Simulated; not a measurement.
# CH3ClZn: molecular dynamics, part 2 of 2

Aim: follow the molecule's vibrations and see whether its bonds hold. The start is relaxed first. Runs: 150 steps of 0.5 fs under a Langevin thermostat, set from 1000 K to 250 K by a schedule; 150 steps of 0.25 fs under a Langevin thermostat at 1000 K.

RKS PBE0-D4/def2-SVP. The steps go on from the part before.

## (6) Positions and forces

Positions (Å) and forces (eV/Å):

```xyz
6
time_fs=9.5 T=576 dE=0.2180
Zn    0.039   -0.001   -0.005   -0.172   -0.017    1.201
C     0.016    0.030    2.000    1.612   -1.395   -1.892
H    -0.889   -0.266    2.425   -2.250   -1.021    0.501
H     0.780   -0.638    2.446    0.014    0.352   -0.223
H     0.111    1.006    2.367    0.749    2.084    0.579
Cl   -0.089   -0.007   -2.107    0.047   -0.003   -0.166
6
time_fs=19.0 T=426 dE=0.4277
Zn    0.092    0.000    0.002   -0.175   -0.030    1.063
C     0.012    0.056    2.040    4.419   -1.181   -3.018
H    -0.870   -0.359    2.297   -3.443   -1.445    1.381
H     0.898   -0.455    2.492   -0.675   -0.179   -0.330
H     0.167    1.043    2.293   -0.228    2.839    0.824
Cl   -0.174   -0.008   -2.108    0.102   -0.004    0.081
6
time_fs=28.0 T=791 dE=0.1464
Zn    0.133    0.002    0.026   -0.507    0.051   -0.115
C     0.044    0.091    1.972    1.203    0.159   -0.348
H    -0.879   -0.317    2.338   -0.755   -0.882    0.178
H     0.931   -0.459    2.414   -0.879    0.838   -0.098
H    -0.061    1.154    2.265    0.719   -0.136    0.059
Cl   -0.252    0.014   -2.084    0.221   -0.030    0.323
6
time_fs=37.5 T=633 dE=0.2706
Zn    0.171    0.007    0.049   -0.525    0.071   -1.682
C     0.064    0.121    1.893    0.460    0.460    3.701
H    -0.805   -0.457    2.361    0.836    0.590   -0.716
H     0.982   -0.222    2.484   -0.852   -0.005   -0.884
H    -0.012    1.187    2.318   -0.232   -1.056   -0.880
Cl   -0.316    0.032   -2.050    0.314   -0.060    0.459
6
time_fs=47.0 T=383 dE=0.4322
Zn    0.194    0.017    0.050   -0.316    0.105   -0.220
C     0.089    0.157    1.960   -0.715   -0.135    0.416
H    -0.797   -0.604    2.204    1.707    1.874   -0.043
H     1.064   -0.205    2.413   -1.120    0.578   -0.070
H    -0.141    1.302    2.141    0.304   -2.365    0.175
Cl   -0.354    0.048   -1.986    0.139   -0.058   -0.259
6
time_fs=56.0 T=495 dE=0.3443
Zn    0.204    0.023    0.051   -0.251    0.251    1.009
C     0.105    0.190    1.981   -2.836    0.018    1.220
H    -0.801   -0.497    2.352    1.887    0.942   -0.829
H     0.988   -0.093    2.565    0.071    0.147    0.098
H    -0.327    1.218    2.320    1.135   -1.286   -0.664
Cl   -0.391    0.065   -1.932   -0.007   -0.072   -0.834
6
time_fs=65.5 T=456 dE=0.3003
Zn    0.206    0.028    0.053   -0.018    0.339    1.862
C     0.108    0.222    2.014   -1.766   -0.652   -0.527
H    -0.600   -0.598    2.382    0.479    1.100   -0.384
H     0.964    0.111    2.616    1.930   -0.497    0.672
H    -0.244    1.223    2.333   -0.471   -0.214   -0.386
Cl   -0.430    0.075   -1.895   -0.155   -0.077   -1.237
6
time_fs=75.0 T=305 dE=0.4284
Zn    0.206    0.036    0.076   -0.341    0.166    1.199
C     0.149    0.243    2.055   -1.571   -1.826   -3.110
H    -0.511   -0.534    2.402   -0.343   -0.630    0.409
H     1.106    0.120    2.385    2.958   -0.009    1.603
H    -0.323    1.159    2.174   -0.692    2.361    0.678
Cl   -0.473    0.088   -1.889   -0.011   -0.062   -0.779
```

On run 1: Under a schedule from 1000 to 250 K over 75 fs, the atoms average 402 K over the last tenth of the run. Such a rate, of order 10^16 K/s, is far beyond any furnace or quench, and the atoms lag the set-point. No bond forms or breaks.

## (7) Run 2

150 steps of 0.25 fs under a Langevin thermostat at 1000 K, starting from the last frame of an earlier run, with new velocities. H is given a mass of 3.016 u.

File input.yaml:

```yaml
crystal:
  periodic: [false, false, false]
  atoms:
    - { symbol: Zn, position_ang: [0.205633, 0.035763, 0.076198] }
    - { symbol: C, position_ang: [0.149486, 0.243334, 2.05492] }
    - { symbol: H, position_ang: [-0.511449, -0.533651, 2.401707] }
    - { symbol: H, position_ang: [1.105987, 0.120059, 2.384663] }
    - { symbol: H, position_ang: [-0.322676, 1.158658, 2.174063] }
    - { symbol: Cl, position_ang: [-0.472675, 0.087987, -1.88911] }
basis:
  gaussian: { orbitals: def2-SVP }
hamiltonian:
  xc: pbe0
  dispersion: d4
md:
  timestep: 0.25
  n_steps: 150
  ensemble: nvt_langevin
  temperature: 1000.0
  initial_velocities: maxwell_boltzmann
  seed: 940964
  friction: 0.005
  masses: [{ species: H, mass: 3.016 }]
```

Started as:

```
> dft run input.yaml --threads 1 --pin off --max-ram 2048MiB --backend cpu --events-out ev --progress --plain --runs-dir out
```

The log of the run, shortened:

```text
Warning: RAYON_NUM_THREADS=1 ignored (pool sized by the plan → 1); use --threads N
[...]
Functional definition: PBE0
[...]
809 factors; integrals over basis functions are off by at most 4.6e-4 eV
[...]
mean field -62005.61573952 eV, -2278.6643495115 hartree, gradient 3.1e-5 eV, S^2 0.000000; 0 other end points of the search recorded, 0 dependent functions left out
[...]
reference -62005.61576996 eV, -2278.6643506300 hartree; 28, 28 occupied and 50, 50 virtual orbitals, 809 factors
md step     0: t =     0.00 fs  T =   833.3 K  F+E_penalty+E_count = -62005.69010963 eV  E_kin = 0.646300 eV  (25 SCF iters)
[...]
md step    18: t =     4.50 fs  T =   788.6 K  F+E_penalty+E_count = -62005.61484735 eV  E_kin = 0.611613 eV  (23 SCF iters)
[...]
md step    36: t =     9.00 fs  T =   707.7 K  F+E_penalty+E_count = -62005.53983717 eV  E_kin = 0.548849 eV  (23 SCF iters)
[...]
md step    54: t =    13.50 fs  T =   941.5 K  F+E_penalty+E_count = -62005.69697602 eV  E_kin = 0.730221 eV  (23 SCF iters)
[...]
md step    72: t =    18.00 fs  T =   904.6 K  F+E_penalty+E_count = -62005.65111410 eV  E_kin = 0.701604 eV  (23 SCF iters)
md step    73: t =    18.25 fs  T =   881.3 K  F+E_penalty+E_count = -62005.65104186 eV  E_kin = 0.683469 eV  (23 SCF iters)
md step    74: t =    18.50 fs  T =   892.6 K  F+E_penalty+E_count = -62005.64830475 eV  E_kin = 0.692254 eV  (23 SCF iters)
```

## (8) The output, continued: dynamics from the last frame of an earlier run

The log, continued, shortened:

```text
md step    75: t =    18.75 fs  T =   899.6 K  F+E_penalty+E_count = -62005.64194777 eV  E_kin = 0.697703 eV  (23 SCF iters)
[...]
md step    94: t =    23.50 fs  T =   735.4 K  F+E_penalty+E_count = -62005.53359847 eV  E_kin = 0.570339 eV  (23 SCF iters)
[...]
md step   113: t =    28.25 fs  T =   933.5 K  F+E_penalty+E_count = -62005.67214122 eV  E_kin = 0.724011 eV  (24 SCF iters)
[...]
md step   132: t =    33.00 fs  T =  1267.7 K  F+E_penalty+E_count = -62005.85391557 eV  E_kin = 0.983165 eV  (23 SCF iters)
[...]
md step   149: t =    37.25 fs  T =  1269.3 K  F+E_penalty+E_count = -62005.81490604 eV  E_kin = 0.984438 eV  (24 SCF iters)
[...]
md step   150: t =    37.50 fs  T =  1187.4 K  F+E_penalty+E_count = -62005.78652722 eV  E_kin = 0.920866 eV  (27 SCF iters)
Total energy: -62005.78655696 eV, -2278.6706269368 hartree
Atom 0 at     0.066322     0.031008     0.089270 Å, force    -0.339301    -0.149393    -0.231503 eV/Å
Atom 1 at     0.191080    -0.074021     2.091422 Å, force     1.534924     0.829518    -2.755042 eV/Å
Atom 2 at    -0.557984    -0.744166     2.380743 Å, force    -1.291063    -1.397457     0.841067 eV/Å
Atom 3 at     1.233519    -0.450305     2.218278 Å, force    -0.633822     0.588494     0.633599 eV/Å
Atom 4 at    -0.085460     0.957492     2.317910 Å, force     0.518367     0.148771     0.721250 eV/Å
Atom 5 at    -0.305882     0.138862    -2.061410 Å, force     0.210894    -0.019934     0.790629 eV/Å
Dipole moment:     0.131785    -0.018779     0.550046 e Å
```

Wall time 7.1 min (1 thread of Arm Neoverse V1, shared host); peak memory 0.15 GiB.

## (9) What the atoms did

One step in 6; energies are changes from step 0:

| time (fs) | T (K) | potential energy change (meV/atom) |
| --- | --- | --- |
| 0.0 | 833 | 0.0 |
| 1.5 | 979 | -17.0 |
| 3.0 | 882 | -4.7 |
| 4.5 | 789 | 12.5 |
| 6.0 | 729 | 19.8 |
| 7.5 | 666 | 26.0 |
| 9.0 | 708 | 25.0 |
| 10.5 | 767 | 17.0 |
| 12.0 | 916 | 5.0 |
| 13.5 | 942 | -1.1 |
| 15.0 | 917 | 4.5 |
| 16.5 | 790 | 9.2 |
| 18.0 | 905 | 6.5 |
| 19.5 | 843 | 15.1 |
| 21.0 | 665 | 34.9 |
| 22.5 | 641 | 35.2 |
| 24.0 | 790 | 21.4 |
| 25.5 | 828 | 12.5 |
| 27.0 | 854 | 8.1 |
| 28.5 | 970 | 1.7 |
| 30.0 | 1026 | -7.3 |
| 31.5 | 1137 | -16.6 |
| 33.0 | 1268 | -27.3 |
| 34.5 | 1307 | -36.4 |
| 36.0 | 1372 | -36.2 |
| 37.5 | 1187 | -16.1 |

time (fs), T (K) and a bar:
```
      0.0        833 ########
      1.8        994 ##############
      3.2        861 #########
      5.0        788 ######
      6.5        714 ###
      8.2        693 ##
      9.8        702 ##
     11.5        888 ##########
     13.0        898 ##########
     14.8        961 #############
     16.2        800 ######
     18.0        905 ##########
     19.5        843 ########
     21.2        647 
     22.8        661 #
     24.5        822 #######
     26.0        789 ######
     27.8        894 ##########
     29.2        936 ############
     31.0       1112 ###################
     32.5       1239 ########################
     34.2       1262 #########################
     35.8       1389 ##############################
     37.5       1187 ######################
```

## (10) Frames from the trajectory

Positions (Å) and forces (eV/Å):

```xyz
6
time_fs=4.8 T=787 dE=0.0851
Zn    0.196    0.045    0.065   -0.156    0.270    1.804
C     0.146    0.182    2.061    2.437    3.111   -1.004
H    -0.573   -0.511    2.346   -1.124   -2.203    1.064
H     1.243    0.085    2.491   -2.464    0.149   -0.381
H    -0.396    1.186    2.318    1.426   -1.276   -0.381
Cl   -0.448    0.086   -1.890   -0.119   -0.052   -1.103
6
time_fs=9.5 T=713 dE=0.1402
Zn    0.181    0.047    0.059   -0.015    0.296    1.944
C     0.174    0.152    2.040   -1.222    0.292    1.464
H    -0.680   -0.616    2.376    2.265    0.921   -0.428
H     1.226    0.057    2.568   -2.248   -0.130   -0.794
H    -0.370    1.124    2.436    1.385   -1.329   -0.974
Cl   -0.425    0.091   -1.899   -0.165   -0.050   -1.210
6
time_fs=14.0 T=987 dE=-0.0047
Zn    0.164    0.046    0.054    0.065    0.323    1.847
C     0.181    0.139    2.024   -2.561   -2.278   -0.005
H    -0.639   -0.678    2.387    2.036    1.380   -0.784
H     1.073    0.023    2.603    1.146   -0.682    0.247
H    -0.248    1.008    2.486   -0.549    1.313   -0.218
Cl   -0.405    0.100   -1.919   -0.137   -0.055   -1.087
6
time_fs=18.8 T=900 dE=0.0482
Zn    0.151    0.046    0.062    0.062    0.297    1.152
C     0.156    0.096    1.999    0.570   -0.184   -0.633
H    -0.486   -0.666    2.359   -1.373   -1.208    0.273
H     0.983   -0.056    2.651    2.077   -0.785   -0.040
H    -0.131    0.964    2.531   -1.302    1.928   -0.043
Cl   -0.379    0.105   -1.942   -0.033   -0.049   -0.709
6
time_fs=23.5 T=735 dE=0.1565
Zn    0.133    0.044    0.069   -0.016    0.180    0.212
C     0.136    0.049    1.972    2.657    2.570    2.694
H    -0.432   -0.728    2.370   -2.239   -1.499    0.581
H     1.021   -0.177    2.674    0.038    0.085   -1.744
H    -0.086    1.036    2.557   -0.510   -1.306   -1.467
Cl   -0.357    0.111   -1.969    0.070   -0.031   -0.278
6
time_fs=28.0 T=921 dE=0.0258
Zn    0.116    0.043    0.077   -0.135    0.106   -0.298
C     0.157    0.048    1.983    0.102   -1.359    3.358
H    -0.499   -0.859    2.413    0.454    2.197   -1.001
H     1.075   -0.290    2.590   -0.366    0.627   -1.380
H    -0.080    1.057    2.503   -0.209   -1.529   -0.889
Cl   -0.338    0.120   -2.003    0.153   -0.041    0.210
6
time_fs=32.8 T=1213 dE=-0.1528
Zn    0.092    0.039    0.083   -0.228   -0.004   -0.167
C     0.181    0.016    2.042   -1.329   -3.079   -0.329
H    -0.551   -0.865    2.413    1.055    2.258   -0.748
H     1.132   -0.386    2.407    0.415    0.564    0.071
H    -0.088    1.004    2.392   -0.100    0.299    0.632
Cl   -0.319    0.130   -2.035    0.188   -0.038    0.541
6
time_fs=37.5 T=1187 dE=-0.0964
Zn    0.066    0.031    0.089   -0.339   -0.149   -0.232
C     0.191   -0.074    2.091    1.535    0.830   -2.755
H    -0.558   -0.744    2.381   -1.291   -1.397    0.841
H     1.234   -0.450    2.218   -0.634    0.589    0.634
H    -0.086    0.958    2.318    0.518    0.149    0.721
Cl   -0.306    0.139   -2.061    0.211   -0.020    0.791
```

Reading of run 2. Against a set 1000 K the second half averages 985 K, going from 900 to 1187 K over that half. No bond forms or breaks.

## (11) What came out

The summary covers parts 1 to 2.

| quantity | value |
| --- | --- |
| relaxation of the start | 3 moves, 0.119 eV lower |
| run 1: length | 150 steps of 0.5 fs |
| run 1: temperature, first and last step | 833 and 305 K |
| run 1: temperature, second half | mean 477 K, from 293 to 756 K |
| run 1: potential energy, second half | +58 meV/atom from this run's first step |
| run 1: bonds formed or broken | 0 |
| run 2: length | 150 steps of 0.25 fs |
| run 2: temperature, first and last step | 833 and 1187 K |
| run 2: temperature, second half | mean 985 K, from 638 to 1390 K |
| run 2: potential energy, second half | -1 meV/atom from this run's first step |
| run 2: bonds formed or broken | 0 |

What this shows: Mean temperatures of the second halves: 477 K, 985 K. No bond formed or broke in any run. 38 fs on 6 atoms is far too short and small for converged averages.
